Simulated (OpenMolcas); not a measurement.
# C2H6BFO (SMILES COB(C)F), step by step, part 2 of 3

OpenMolcas 26.06. The steps go on from the part before.

### 5 The energy along one coordinate at SC-NEVPT2(2,2)/ANO-RCC-VDZP (DKH2, RICD fitting, pt2 variant SC-NEVPT2) (run 4)

step4.inp reads:

```
* C2H6BFO NEVPT2
>>> EXPORT MOLCAS_PRINT=2
>>> COPY $CurrDir/step2.RasOrb $Project.RasOrb
>>> ForEach K in (1, 2, 3, 4, 5, 6, 7, 8, 9)

&GATEWAY
 Coord = $CurrDir/point$K.xyz
 Basis = ANO-RCC-VDZP
 Group = NoSym
 RICD

&SEWARD

&RASSCF
 FileOrb = $Project.RasOrb
 Spin = 1
 Nactel = 2 0 0
 Inactive = 19
 Ras2 = 2
 OrbListing = Nothing

&CASPT2
 SC-NEVPT2
 Frozen = 5
>>> EndDo
```

On the command line:

```
$ export MOLCAS_MEM=1860
$ pymolcas step4.inp > step4.log
```

Output:

```text
--- Start Module: gateway ---

                                              &GATEWAY

                       available to each process: 1.9 GB of memory, 1 thread

++    Symmetry information:
      ---------------------

                    Character Table for C1

                             E
                    a        1  x, y, xy, Rz, z, xz, Ry, yz, Rx, I
--

++    Basis set information:
      ----------------------

      Basis set label: C.ANO-RCC...3S2P1D.

      Electronic valence basis set:
      ------------------
      Associated Effective Charge   6.000000 au
      Associated Actual Charge      6.000000 au
      Nuclear Model: Point charge

      Shell  nPrim  nBasis  Cartesian Spherical Contaminant
         s      14       3        X
         p       9       2        X
         d       4       1                 X

      Basis set label: O.ANO-RCC...3S2P1D.

      Electronic valence basis set:
      ------------------
      Associated Effective Charge   8.000000 au
      Associated Actual Charge      8.000000 au
      Nuclear Model: Point charge

      Shell  nPrim  nBasis  Cartesian Spherical Contaminant
         s      14       3        X
         p       9       2        X
         d       4       1                 X

      Basis set label: B.ANO-RCC...3S2P1D.

      Electronic valence basis set:
      ------------------
      Associated Effective Charge   5.000000 au
      Associated Actual Charge      5.000000 au
      Nuclear Model: Point charge

      Shell  nPrim  nBasis  Cartesian Spherical Contaminant
         s      14       3        X
         p       9       2        X
         d       5       1                 X

      Basis set label: C.ANO-RCC...3S2P1D.

      Electronic valence basis set:
      ------------------
      Associated Effective Charge   6.000000 au
      Associated Actual Charge      6.000000 au
      Nuclear Model: Point charge

      Shell  nPrim  nBasis  Cartesian Spherical Contaminant
         s      14       3        X
         p       9       2        X
         d       4       1                 X

      Basis set label: F.ANO-RCC...3S2P1D.

      Electronic valence basis set:
      ------------------
      Associated Effective Charge   9.000000 au
      Associated Actual Charge      9.000000 au
      Nuclear Model: Point charge

      Shell  nPrim  nBasis  Cartesian Spherical Contaminant
         s      14       3        X
         p       9       2        X
         d       4       1                 X

      Basis set label: H.ANO-RCC...2S1P.

      Electronic valence basis set:
      ------------------
      Associated Effective Charge   1.000000 au
      Associated Actual Charge      1.000000 au
      Nuclear Model: Point charge

      Shell  nPrim  nBasis  Cartesian Spherical Contaminant
         s       8       2        X
         p       4       1        X
--

++    Molecular structure info:
      -------------------------

                    ************************************************
                    **** Cartesian Coordinates / bohr, angstrom ****
                    ************************************************

     Center  Label                x              y              z                     x              y              z
        1      C1              -2.377612       1.202633       0.946843             -1.258178       0.636406       0.501048
        2      O2              -0.254694       2.179055      -0.326454             -0.134778       1.153106      -0.172752
        3      B3               1.546930       0.912171      -0.961682              0.818600       0.482700      -0.508900
[... 7 lines of this table left out ...]
       11      H11              0.370953      -3.079876      -1.428633              0.196300      -1.629800      -0.756000

                    ***************************************
                    *    InterNuclear Distances / bohr    *
                    ***************************************

               1 C1            2 O2            3 B3            4 C4            5 F5            6 H6
    1 C1       0.000000
    2 O2       2.661103        0.000000
    3 B3       4.373656        2.292238        0.000000
    4 C4       5.520723        4.694156        2.964354        0.000000
[... 6 lines of this table left out ...]
   11 H11      5.615815        5.409490        4.187768        2.068134        6.112321        7.314118

               7 H7            8 H8            9 H9           10 H10          11 H11
    7 H7       0.000000
    8 H8       3.359429        0.000000
    9 H9       7.328842        4.360792        0.000000
   10 H10      8.915560        6.685306        3.340703        0.000000
   11 H11      6.576966        4.363793        3.311689        3.339332        0.000000

                    *******************************************
                    *    InterNuclear Distances / angstrom    *
                    *******************************************

               1 C1            2 O2            3 B3            4 C4            5 F5            6 H6
    1 C1       0.000000
    2 O2       1.408195        0.000000
    3 B3       2.314439        1.213000        0.000000
    4 C4       2.921441        2.484040        1.568668        0.000000
[... 6 lines of this table left out ...]
   11 H11      2.971761        2.862579        2.216071        1.094410        3.234501        3.870464

[... 171 lines left out ...]
                                         RASSCF iterations: Energy and convergence statistics
[... 22 lines left out ...]
      conf/sym  11     Coeff  Weight
[... 24 lines left out ...]
      Final state energy(ies):
[... 90 lines left out ...]
      Spin density orbitals for root   1 are written to the SPDORB.1 file
[... 93 lines left out ...]
      Reference energy:        -278.6087366921
[... 16 lines left out ...]
      Total energy:            -279.3433362588
[... 347 lines left out ...]
      Convergence after 24 iterations
[... 16 lines left out ...]
      Natural orbitals and occupation numbers for root  1
[... 23 lines left out ...]
::    RASSCF root number  1 Total energy:   -278.62896940
[... 99 lines left out ...]
 ###    WARNING: User changed nr of frozen orbitals.                         ###
[... 84 lines left out ...]
      Total energy:            -279.3672356180
[... 15 lines left out ...]
      Reference weight:           0.82365
[... 353 lines left out ...]
      Note: transformation to natural orbitals
[... 12 lines left out ...]
      *                                                    Final results                                                     *
[... 20 lines left out ...]
      Von Neumann Entropy (Root   1) =  0.06910
[... 144 lines left out ...]
      Imaginary shift                            0.00
[... 40 lines left out ...]
      Reference weight:           0.82014
[... 27 lines left out ...]
::    SC-NEVPT2 Root  1     Total energy:   -279.35804625
[... 337 lines left out ...]
      printout of CI-coefficients larger than  0.05 for root  1
[... 12 lines left out ...]
++    Final optimization conditions:
[... 46 lines left out ...]
      Dipole Moment (debye):
[... 133 lines left out ...]
 Compute H0 matrices for state    1
[... 29 lines left out ...]
  FINAL SC-NEVPT2 RESULT:
[... 268 lines left out ...]
      Nuclear repulsion energy =  156.28484842
[... 90 lines left out ...]
      energy=    -278.524738
[... 15 lines left out ...]
      RASSCF energy for state  1                   -278.52473835
[... 99 lines left out ...]
      Natural orbitals for root   1 are written to the RASORB.1 file
[... 92 lines left out ...]
  FINAL PC-NEVPT2 RESULT:
[... 15 lines left out ...]
      Reference energy:        -278.5247383441
[... 335 lines left out ...]
                                         RASSCF iterations: Energy and convergence statistics
[... 22 lines left out ...]
      conf/sym  11     Coeff  Weight
[... 24 lines left out ...]
      Final state energy(ies):
[... 88 lines left out ...]
      Spin density orbitals for root   1 are written to the SPDORB.1 file
[... 93 lines left out ...]
      Reference energy:        -278.4730876510
[... 16 lines left out ...]
      Total energy:            -279.2022755009
[... 342 lines left out ...]
      Convergence after 14 iterations
[... 16 lines left out ...]
      Natural orbitals and occupation numbers for root  1
[... 23 lines left out ...]
::    RASSCF root number  1 Total energy:   -278.44404751
[... 97 lines left out ...]
 ###    WARNING: User changed nr of frozen orbitals.                         ###
[... 84 lines left out ...]
      Total energy:            -279.1579382423
[... 15 lines left out ...]
      Reference weight:           0.82129
[... 348 lines left out ...]
      Note: transformation to natural orbitals
[... 12 lines left out ...]
      *                                                    Final results                                                     *
[... 20 lines left out ...]
      Von Neumann Entropy (Root   1) =  0.95013
[... 142 lines left out ...]
      Imaginary shift                            0.00
[... 40 lines left out ...]
      Reference weight:           0.82393
[... 27 lines left out ...]
::    SC-NEVPT2 Root  1     Total energy:   -279.13926337
[... 337 lines left out ...]
      printout of CI-coefficients larger than  0.05 for root  1
[... 12 lines left out ...]
++    Final optimization conditions:
[... 46 lines left out ...]
      Dipole Moment (debye):
[... 11 lines left out ...]
      LoProp population analysis for root number:  1
      -----------------------------------------------

++    LoProp analysis:
      ----------------

++    Static properties:
      ------------------

      LoProp Charges per center

                   C1       O2       B3       C4       F5       H6       H7       H8       H9       H10
      Nuclear      6.0000   8.0000   5.0000   6.0000   9.0000   1.0000   1.0000   1.0000   1.0000   1.0000
      Electronic  -6.0524  -8.2571  -4.5786  -6.4304  -9.3372  -0.9062  -0.9043  -0.8824  -0.8792  -0.8932

      Total       -0.0524  -0.2571   0.4214  -0.4304  -0.3372   0.0938   0.0957   0.1176   0.1208   0.1068

                   H11
      Nuclear      1.0000
      Electronic  -0.8789

      Total        0.1211
--

      Natural Bond Order analysis for root number:  1

++    Natural Bond Order analysis
      ---------------------------
      Based on LoProp computed density
      -------------------------------------------------------------------------------------
      Atom A       Atom B       Bond Order
      -------------------------------------------------------------------------------------
      NBO located      0.996 non-bonded electrons on atom C1
      NBO located      0.999 non-bonded electrons on atom O2
      NBO located      0.994 non-bonded electrons on atom B3
      NBO located      0.997 non-bonded electrons on atom C4
      NBO located      0.999 non-bonded electrons on atom F5
      The remaining   18.089 electrons are to be considered as diffuse
--

--

      Average orbitals are written to the RASORB file
      Natural orbitals for root   1 are written to the RASORB.1 file
      Spin density orbitals for root   1 are written to the SPDORB.1 file

--- Stop Module: rasscf /rc=_RC_ALL_IS_WELL_ ---
--- Module rasscf spent 3 seconds ---

--- Start Module: caspt2 ---

                                              &CASPT2

                       available to each process: 1.9 GB of memory, 1 thread

 ###############################################################################
 ###    WARNING: User changed nr of frozen orbitals.                         ###
 ###############################################################################

++    Wave function specifications:
      -----------------------------

      Number of closed shell electrons          28
      Number of electrons in active shells       2
      Max number of holes in RAS1 space          0
      Max number of electrons in RAS3 space      0
      Number of inactive orbitals               14
      Number of active orbitals                  2
      Number of secondary orbitals              79
      Spin quantum number                      0.0
      State symmetry                             1
      Number of CSFs                             3
      Number of CASSCF root(s) available         1
      NEVPT2 state passed to geometry opt.       1
      A file JOBMIX will be created
      This is a CASSCF or RASSCF reference function
--

++    Orbital specifications:
      -----------------------

      Symmetry species                           1
                                                 a
      Frozen orbitals                            5
      Inactive orbitals                         14
      Active orbitals                            2
      Secondary orbitals                        79
      Deleted orbitals                           0
      Number of basis functions                100
--

++    NEVPT2 specifications:
      ----------------------

      Type of calculation                        SS-NEVPT2
      Internal contraction for energies          partially and strongly contracted
                                                 (PC-NEVPT2 and SC-NEVPT2)
      Denominator threshold for SC-NEVPT2        1.00E-09
      Fock operator                              state-specific
      0th-order Hamiltonian                      DYALL
      IPEA shift                                 0.00
      Real shift                                 0.00
      Imaginary shift                            0.00
      The input orbitals will be transformed to quasi-canonical
--

--------------------------------------------------------------------------------
 Estimated memory requirements:
  POLY3 :                   250070
  RHS:                      949700
  SIGMA :                   913600
  PRPCTL:                        0
 Available workspace:    232482498

++ NEVPT2 computation for group   1

********************************************************************************
 Multi-State initialization phase begins for group   1
--------------------------------------------------------------------------------
********************************************************************************
 Compute H0 matrices for state    1
--------------------------------------------------------------------------------
--------------------------------------------------------------------------------
 H0 matrices have been computed.

********************************************************************************
  NEVPT2 EQUATION SOLUTION
--------------------------------------------------------------------------------

  Total nr of NEVPT2 parameters:
   Before reduction:      840446
   After  reduction:      825762

 Variance of |WF0>:       2.7867397102
-----------------------------------------------------------------------------------------------------------------------------

  FINAL PC-NEVPT2 RESULT:

      Reference energy:        -278.4327008975
      E2 (Non-variational):      -0.7020092876
      E2 (Variational):          -0.7020092876
      Total energy:            -279.1347101851
      Residual norm:              0.0000000000
      Reference weight:           0.82458

      Contributions to the PC-NEVPT2 correlation energy
      Active & Virtual Only:         -0.0000331530
      One Inactive Excited:          -0.0701526624
      Two Inactive Excited:          -0.6318234721

  FINAL SC-NEVPT2 RESULT:

      Reference energy:        -278.4327008975
      E2 (Non-variational):      -0.7019819216
      E2 (Variational):          -0.7019819216
      Total energy:            -279.1346828191
      Residual norm:              0.0000000000
      Reference weight:           0.82462

      Contributions to the SC-NEVPT2 correlation energy
      Active & Virtual only:         -0.0000331926
      One Inactive Excited:          -0.0701257019
      Two Inactive Excited:          -0.6318230271

   (Skip denominator check etc. with SC-NEVPT2 wavefunction)

   (Skipping property calculation,
    use PROP keyword to activate)
--

  Total SC-NEVPT2 energies:
::    SC-NEVPT2 Root  1     Total energy:   -279.13468282

  A NEW JOBIPH FILE NAMED 'JOBMIX' IS PREPARED.
********************************************************************************
--- Stop Module: caspt2 /rc=_RC_ALL_IS_WELL_ ---

>>> END FOREACH

.##################.
.# Happy landing! #.
.##################.

    Timing: Wall=98.55 User=91.55 System=6.84
```

It took 99 s on 1 thread of Arm Neoverse V1, shared host; peak memory 0.087 GiB.

The scan, from its lowest point:

```
B3–O2 (Å)  energy (kJ/mol)
    1.213             62.4
    1.348              0.0
    1.483             23.8
    1.685            120.3
    1.955            271.1
    2.292            432.7
    2.696            549.7
    3.236            598.2
    4.044            610.2
```

(Continued in part 3 of 3.)
